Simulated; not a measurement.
# NiCl2: the cost of one run

Computed with an electronic-structure code (DFT PBE+U (U_eff = 7.2 eV on Ni 3d) with spin–orbit coupling, plane waves, PAW, unless a step's input says otherwise).

4 further runs of the same task are left out: 4 set aside as unsound or not needed. Runs told in other sessions of the task aren't counted.

**1. The starting structure**

Symmetry: R-3m, No. 166, trigonal system. The conventional cell has a = 3.513 Å, b = 3.513 Å, c = 17.481 Å, α = 90.00°, β = 90.00°, γ = 120.00°. Around Ni (site symmetry -3m) lie 6 Cl at 2.43 Å. Cl (site symmetry 3m) has 3 Ni at 2.43 Å in its first shell of neighbours.

Structure file:

```cif
data_structure
_symmetry_space_group_name_H-M 'R-3m:H'
_symmetry_Int_Tables_number 166
_cell_length_a 3.5134
_cell_length_b 3.5134
_cell_length_c 17.4807
_cell_angle_alpha 90.000
_cell_angle_beta 90.000
_cell_angle_gamma 120.000
_cell_volume 186.87
loop_
_atom_site_label
_atom_site_type_symbol
_atom_site_symmetry_multiplicity
_atom_site_Wyckoff_symbol
_atom_site_fract_x
_atom_site_fract_y
_atom_site_fract_z
_atom_site_occupancy
Ni1 Ni 3 a 0.00000 0.00000 0.00000 1
Cl1 Cl 6 c 0.33333 0.66667 0.92314 1
```

Origin of the cell: volume kept, shape and atoms relaxed. At PBE+U (U_eff = 7.2 eV on Ni 3d), without spin–orbit coupling, an earlier run found 1.72 GPa for this cell of 20.764 Å³/atom (8×8×4 mesh), gap on the mesh 3.38 eV, spin moments in the atoms' spheres Ni 1.72; Cl 0.10 μB.

**2. Spin-orbit coupling, moments along [0, 0, 1]**

input.yaml

```yaml
crystal:
  lattice:
    - [3.0426781867, -1.756727889, 0.0021821494]
    - [3.0426781867, 1.756727889, 0.0021821494]
    - [-2.0338232836, 0.0, 5.8254509263]
  atoms:
    - { symbol: Ni, position: [0.0, 0.0, 0.0], spin: 1.9, spin_axis: [0.0, 0.0, 1.0] }
    - { symbol: Cl, position: [0.2564279456, 0.2564279456, 0.7694140057] }
    - { symbol: Cl, position: [0.7435720544, 0.7435720544, 0.2305859943] }
basis:
  ecutwfc: 420
  ecutrho_ratio: 4
kpoints:
  mp_grid: { grid: [8, 8, 4] }
hamiltonian:
  xc: pbe
  hubbard: { sites: [{ species: Ni, l: d, u_eff: 7.2 }] }
scf:
  occupations: { method: gaussian, width: 0.05 }
  lower_state_search: "off"
  convergence: { dr2_threshold: 1.0e-09 }
output:
  forces: true
  stress: true
  eigenvalues: true
  populations: true
  hubbard: { sites: [{ species: Ni, l: d }] }
  topological_invariants: true
magnetization:
  noncollinear: true
  spin_orbit: true
checkpoint:
  read: start.run
  write: ck
  compress: false
  write_wavefunctions: false
  write_every: 100000
```

start.run holds the state of a PBE+U run on this cell.

Launch:

```sh
$ dft run input.yaml --threads 4 --pin off --max-ram 9216MiB --backend cpu --events-out ev --progress --plain --runs-dir out
```

Q: Estimate wall time and peak memory on 4 threads of Intel Xeon at 2.50GHz (Skylake/Cascade Lake), shared host.

About 4.5 min, with a peak of 1.3 GiB.
